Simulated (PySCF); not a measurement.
# C₆H₆F₄: a tour of settings, part 2 of 2

PySCF 2.14.0. Atoms count from 0. The steps go on from the part before.

## (6) Indirect couplings: PBE0/pcSseg-1

Job settings and geometry (Å):

```
{"job": {"kind": "j", "xc": "PBE0", "basis": "pcSseg-1"}, "charge": 0, "multiplicity": 1}
C     -0.840896    -1.162711    -1.452706
C     -0.447811    -0.592775    -0.313338
C     -1.422006    -0.071405     0.626912
C     -1.165721     0.547083     1.773557
F     -2.167111     0.969816     2.555627
C      1.026130    -0.467349    -0.003516
C      1.573377     0.866708    -0.483137
F      1.383882     1.054770    -1.795424
F      1.020578     1.916946     0.139423
F      2.898036     0.959070    -0.273083
H     -0.136265    -1.550849    -2.166965
H     -1.882130    -1.249778    -1.707885
H     -2.457680    -0.210101     0.350442
H     -0.204707     0.787344     2.201955
H      1.588538    -1.241728    -0.528213
H      1.226188    -0.546097     1.064940
```

Method: PBE0/pcSseg-1 indirect spin-spin coupling, non-relativistic, gas phase.

The log of the run:

```text
coarse grid: 14584 points
cycle   1  E = -630.6271993177  dE =  1.581e+00  |g| = 9.788e-01  |ddm| = 3.645e+00
cycle   2  E = -630.4493148719  dE =  1.779e-01  |g| = 1.451e+00  |ddm| = 1.377e+00
cycle   3  E = -630.7923116377  dE = -3.430e-01  |g| = 1.129e-01  |ddm| = 8.814e-01
cycle   4  E = -630.7943630196  dE = -2.051e-03  |g| = 7.146e-02  |ddm| = 1.675e-01
cycle   5  E = -630.7956228562  dE = -1.260e-03  |g| = 1.801e-02  |ddm| = 7.137e-02
cycle   6  E = -630.7956948812  dE = -7.202e-05  |g| = 3.299e-03  |ddm| = 1.520e-02
cycle   7  E = -630.7956974087  dE = -2.528e-06  |g| = 6.949e-04  |ddm| = 3.208e-03
final grid: 145896 points
cycle   8  E = -630.8820608040  dE = -6.428e-05  |g| = 8.914e-03  |ddm| = 3.355e-02
cycle   9  E = -630.8820496731  dE =  1.113e-05  |g| = 1.225e-02  |ddm| = 1.598e-02
cycle  10  E = -630.8820777259  dE = -2.805e-05  |g| = 1.542e-03  |ddm| = 9.507e-03
cycle  11  E = -630.8820781709  dE = -4.449e-07  |g| = 3.945e-04  |ddm| = 1.449e-03
cycle  12  E = -630.8820782000  dE = -2.916e-08  |g| = 1.741e-04  |ddm| = 4.118e-04
cycle  13  E = -630.8820782068  dE = -6.775e-09  |g| = 2.292e-05  |ddm| = 1.592e-04
cycle  14  E = -630.8820782069  dE = -9.800e-11  |g| = 9.205e-06  |ddm| = 2.623e-05
converged SCF energy = -630.8820782069

Indirect spin-spin couplings (Hz)
  i      j    bonds     total        FC       PSO       DSO        SD
  0 C    4 F    4     26.816    10.735     3.373    -0.225    12.933
  0 C    8 F    4      1.470     0.728     0.460    -0.157     0.440
  0 C    9 F    4      1.103     1.061     0.303    -0.250    -0.010
  0 C   10 H    1    166.988   165.854     0.410     0.725         -
  0 C   11 H    1    165.338   164.218     0.424     0.696         -
  0 C   12 H    3      5.672     5.973    -0.391     0.090         -
  0 C   13 H    4     -3.740    -3.720     0.271    -0.292         -
  0 C   14 H    3      5.402     5.657    -0.400     0.145         -
  0 C   15 H    3      6.715     6.856     0.256    -0.396         -
  1 C    4 F    3     -1.397     3.590     0.423    -0.239    -5.171
  1 C    7 F    3      0.736     0.731    -0.378     0.219     0.165
  1 C    8 F    3     -1.994    -1.646    -0.378     0.200    -0.170
  1 C    9 F    3      9.684     9.582     0.327    -0.239     0.014
  1 C   10 H    2     -6.421    -4.657    -1.459    -0.305         -
  1 C   11 H    2     -5.436    -3.623    -1.485    -0.329         -
  1 C   12 H    2     -1.918    -1.335    -0.521    -0.062         -
  1 C   13 H    3      4.388     4.435    -0.147     0.100         -
  1 C   14 H    2     -5.970    -5.796    -0.283     0.108         -
  1 C   15 H    2     -6.249    -6.241    -0.128     0.120         -
  2 C    4 F    2     33.666    41.283   -21.753    -0.180    14.316
  2 C    7 F    4     -0.805    -0.909     0.175    -0.056    -0.015
  2 C    8 F    4      1.997     1.857    -0.127     0.199     0.069
  2 C    9 F    4      0.734     0.866     0.097    -0.226    -0.003
  2 C   10 H    3     11.862    11.990     0.285    -0.413         -
  2 C   11 H    3      8.686     8.789    -0.243     0.140         -
  2 C   12 H    1    157.139   155.544     0.513     1.082         -
  2 C   13 H    2      6.880     8.032    -0.776    -0.376         -
  2 C   14 H    3      4.374     4.462     0.224    -0.312         -
  2 C   15 H    3      2.248     2.397    -0.343     0.194         -
  3 C    4 F    1   -262.899  -240.492   -15.367     0.753    -7.793
  3 C    7 F    5      1.348     1.152     0.244    -0.101     0.053
  3 C    8 F    5      4.450     5.021    -0.821     0.370    -0.121
  3 C    9 F    5     -0.381    -0.291     0.036    -0.092    -0.034
  3 C   10 H    4     -1.288    -1.351     0.359    -0.296         -
  3 C   11 H    4     -3.252    -3.358     0.306    -0.200         -
  3 C   12 H    2    -11.664   -10.007    -1.405    -0.253         -
  3 C   13 H    1    193.585   192.761    -0.369     1.193         -
  3 C   14 H    4     -0.579    -0.506     0.135    -0.208         -
  3 C   15 H    4     -0.539    -0.578    -0.457     0.495         -
  4 F    5 C    4      0.207     0.418     0.048    -0.156    -0.102
  4 F    6 C    5     -2.666    -2.316     0.039    -0.103    -0.286
  4 F    7 F    6      1.888     1.373     0.950    -0.688     0.253
  4 F    8 F    6     -0.154     0.686    -0.627    -0.038    -0.175
  4 F    9 F    6     -0.663    -0.447     0.549    -0.694    -0.071
  4 F   10 H    5     -3.210    -3.523     1.407    -1.025    -0.069
  4 F   11 H    5     -3.769    -4.571     1.163    -0.531     0.170
  4 F   12 H    3      8.256    13.185    -4.199    -0.005    -0.725
  4 F   13 H    2     65.404    65.048     4.113    -1.396    -2.360
  4 F   14 H    5     -1.284    -1.037     0.853    -1.071    -0.029
  4 F   15 H    5     -1.662    -1.149    -0.353    -0.354     0.194
  5 C    7 F    2     27.893    30.699    -3.878     0.104     0.969
  5 C    8 F    2     27.211    29.901    -3.921     0.112     1.118
  5 C    9 F    2     32.118    36.088    -4.684     0.098     0.616
  5 C   10 H    3      6.022     6.066    -0.224     0.179         -
  5 C   11 H    3      8.924     9.050     0.269    -0.395         -
  5 C   12 H    3      4.675     4.749     0.269    -0.343         -
  5 C   13 H    4     -0.316    -0.412    -0.312     0.408         -
  5 C   14 H    1    152.759   150.871     0.704     1.185         -
  5 C   15 H    1    151.348   149.383     0.756     1.209         -
  6 C    7 F    1   -262.110  -235.819   -35.761     1.503     7.967
  6 C    8 F    1   -266.799  -243.040   -33.587     1.521     8.306
  6 C    9 F    1   -262.463  -239.974   -32.643     1.467     8.688
  6 C   10 H    4     -2.470    -2.487    -0.121     0.138         -
  6 C   11 H    4     -2.699    -2.674     0.147    -0.172         -
  6 C   12 H    4     -0.764    -0.748     0.142    -0.158         -
  6 C   13 H    5      0.830     0.801    -0.295     0.324         -
  6 C   14 H    2     -6.463    -6.526    -0.390     0.453         -
  6 C   15 H    2     -5.706    -5.765    -0.387     0.446         -
  7 F    8 F    2    134.736   120.492   -33.623    -0.071    47.939
  7 F    9 F    2    136.764   117.443   -29.540    -0.199    49.060
  7 F   10 H    5      1.294     1.381    -1.157     0.995     0.076
  7 F   13 H    6     -0.455    -0.312     0.571    -0.681    -0.033
  7 F   14 H    3      0.903     0.690     0.360     0.254    -0.400
  7 F   15 H    3     18.765    20.136     0.587    -1.926    -0.032
  8 F    9 F    2    140.389   116.728   -26.257    -0.145    50.062
  8 F   10 H    5     -0.245    -0.120     0.837    -0.879    -0.084
  8 F   11 H    5     -0.414    -0.357     0.751    -0.765    -0.044
  8 F   12 H    5     -0.986    -0.873     0.429    -0.564     0.023
  8 F   13 H    6      4.018     4.051    -2.195     1.970     0.191
  8 F   14 H    3     21.461    22.761     0.645    -1.925    -0.020
  8 F   15 H    3     -0.465    -0.482     0.054     0.361    -0.398
  9 F   10 H    5      0.375     0.342     0.649    -0.554    -0.062
  9 F   11 H    5      1.057     1.147     0.963    -1.211     0.158
  9 F   12 H    5      0.780     1.018     0.953    -1.224     0.032
  9 F   13 H    6      0.263     0.143     0.168     0.088    -0.136
  9 F   14 H    3      0.336     0.732    -0.195     0.380    -0.581
  9 F   15 H    3     -0.799    -0.414    -0.195     0.303    -0.492
 10 H   11 H    2     -4.030    -3.977     3.183    -3.236         -
 10 H   12 H    4     -1.062    -0.751     1.207    -1.518         -
 10 H   13 H    5      1.475     1.661     0.899    -1.085         -
 10 H   14 H    4     -0.687    -0.978    -1.729     2.020         -
 10 H   15 H    4     -1.265    -1.056     1.111    -1.320         -
 11 H   12 H    4     -0.740    -1.013    -1.583     1.856         -
 11 H   13 H    5      1.387     1.597     0.981    -1.191         -
 11 H   14 H    4     -0.733    -0.452     1.154    -1.434         -
 11 H   15 H    4     -0.356    -0.083     1.386    -1.658         -
 12 H   13 H    3      9.710    10.504     2.207    -3.002         -
 12 H   14 H    4      0.177     0.390     1.321    -1.534         -
 12 H   15 H    4     -0.457    -0.230     1.164    -1.391         -
 13 H   14 H    5      0.171     0.228     0.670    -0.726         -
 13 H   15 H    5      0.688     0.069    -2.733     3.353         -
 14 H   15 H    2    -14.356   -14.498     1.611    -1.469         -
```

It took 100 s on 1 thread of Arm Neoverse N1, shared host; peak memory 0.97 GiB.

This basis has no tight s functions, so the Fermi-contact terms are rough.

Beyond four bonds or across contacts, the largest of 1 Hz or more: C3–F8 4.5 Hz, F8–H13 4.0 Hz, F4–H11 -3.8 Hz, F4–H10 -3.2 Hz.

A choice of the couplings up to four bonds, sorted by the number of bonds, with means over like pairs; isotopes 13C, 19F, 1H:

| pair | bonds | J (Hz) | Fermi contact (Hz) | dihedral (°) |
| --- | --- | --- | --- | --- |
| C6–F7 | 1 | -263.8 | -239.6 | – |
| C3–F4 | 1 | -262.9 | -240.5 | – |
| C3–H13 | 1 | 193.6 | 192.8 | – |
| C0–H10 | 1 | 167.0 | 165.9 | – |
| C0–H11 | 1 | 165.3 | 164.2 | – |
| C2–H12 | 1 | 157.1 | 155.5 | – |
| C5–H14 | 1 | 152.1 | 150.1 | – |
| F7–F8 | 2 | 137.3 | 118.2 | – |
| F4–H13 | 2 | 65.4 | 65.0 | – |
| C2–F4 | 2 | 33.7 | 41.3 | – |
| C5–F7 | 2 | 29.1 | 32.2 | – |
| H14–H15 | 2 | -14.4 | -14.5 | – |
| C3–H12 | 2 | -11.7 | -10.0 | – |
| C2–H13 | 2 | 6.9 | 8.0 | – |
| C1–H10 | 2 | -6.4 | -4.7 | – |
| C1–H14 | 2 | -6.1 | -6.0 | – |
| C2–H10 | 3 | 11.9 | 12.0 | 180 |
| H12–H13 | 3 | 9.7 | 10.5 | -179 |
| C5–H11 | 3 | 8.9 | 9.1 | -179 |
| C2–H11 | 3 | 8.7 | 8.8 | 0 |
| F4–H12 | 3 | 8.3 | 13.2 | 1 |
| F7–H14 | 3 | 6.7 | 7.2 | – |
| C0–H14 | 3 | 6.1 | 6.3 | – |
| C5–H10 | 3 | 6.0 | 6.1 | 1 |
| C0–H12 | 3 | 5.7 | 6.0 | 2 |
| C0–F4 | 4 | 26.8 | 10.7 | – |
| C0–H13 | 4 | -3.7 | -3.7 | – |
| C3–H11 | 4 | -3.3 | -3.4 | – |
| C6–H11 | 4 | -2.7 | -2.7 | – |
| C6–H10 | 4 | -2.5 | -2.5 | – |
| C3–H10 | 4 | -1.3 | -1.4 | – |
| H10–H12 | 4 | -1.1 | -0.8 | – |

Means hide unlike values in this fixed geometry: F7–H14 from -0.8 to 21.5 Hz. They hold only if the pairs exchange fast.

The spin-dipole term was solved for some atoms only; pairs without it lack that part.

The response was solved for the nuclei of F, H alone, so couplings that need other nuclei can be missing.

Shifts (PBE0/pcSseg-1, unscaled) and these couplings together give the proton spectrum at 400 MHz below.

¹H NMR δ 7.28 (m, 1H), 6.45 (ddd, J = 9.7, 8.3, 1.1 Hz, 1H), 5.65 (ddd, J = 4.0, 3.8, 1.4 Hz, 1H), 5.47 (d of d of quint, J = 4.0, 3.2, 1.1 Hz, 1H), 2.83 (qdd, J = 6.7, 1.5, 1.0 Hz, 2H). The letters are first-order; like nuclei with unlike couplings give more lines.

## (7) Comparing the runs: electronic excitations

Excitations and ground-state properties, with basis size and wall time:

| run | lowest singlet (eV) | brightest (eV) | f | gap (eV) | α (Å³) | μ (D) | functions | time |
| --- | --- | --- | --- | --- | --- | --- | --- | --- |
| PBE0/def2-SVPD | 5.69 | 5.69 | 0.510 | 5.84 | 11.54 | 2.30 | 260 | 100 s |
| KT2/cc-pVDZ in benzene | 5.31 | 5.31 | 0.535 | 3.95 | 11.52 | 1.99 | 170 | 42 s |

## (8) Outcome

What follows sums up all 2 parts.

| quantity | value |
| --- | --- |
| ¹³C shifts against TMS (PBE0/pcSseg-1) | 163.6, 139.6, 134.5, 130.1, 121.9, 41.7 ppm |
| ¹H shifts against TMS (PBE0/pcSseg-1, means over atoms taken as alike) | 7.28, 6.45, 5.65, 5.47, 2.83 ppm |
| ¹⁹F shifts against CFCl3 (PBE0/pcSseg-1, means over atoms taken as alike) | -81.1, -121.6 ppm |
| lowest singlet (PBE0/def2-SVPD) | 5.69 eV (218 nm), f = 0.510 |
| lowest triplet | 3.12 eV |
| largest coupling of the table (PBE0/pcSseg-1) | ¹J(C,F) C6–F7, -263.8 Hz (mean over like pairs) |
| range of the lowest singlet | 5.31 to 5.69 eV |
| property runs in this session | 5, of which 1 failed and 0 gave unsound results |

**Reading.** Single values in the summary come from the first sound run of each kind (PBE0/pcSseg-1; PBE0/def2-SVPD; PBE0/pcSseg-1), which need not be the best level. At PBE0/pcSseg-1: Shielding is most anisotropic at C1 (span 232 ppm, paramagnetic term -214 ppm). The lowest singlet, at 5.69 eV, is HOMO→LUMO 0.95 and is bright. The lowest triplet lies 2.57 eV below the lowest singlet (triplets in Tamm-Dancoff, singlets in full TDDFT). Of the pairs tabulated at PBE0/pcSseg-1, C6–F7 (mean over like pairs) couples most strongly (-263.8 Hz; Fermi contact -239.6 Hz). Couplings across rotatable bonds belong to this one conformer; where others are populated, the observed values are averages. Density functionals describe couplings to fluorine poorly, F–F couplings above all, so those rows are rough. The lowest singlet runs from 5.31 eV (KT2/cc-pVDZ in benzene) to 5.69 eV (PBE0/def2-SVPD), while the orbital gap spans 3.95 to 5.84 eV. The lowest state need not be the same one in every run. The runs solved for a few states only, so the brightest column depends on that window. Couplings from bases without tight functions are rough.
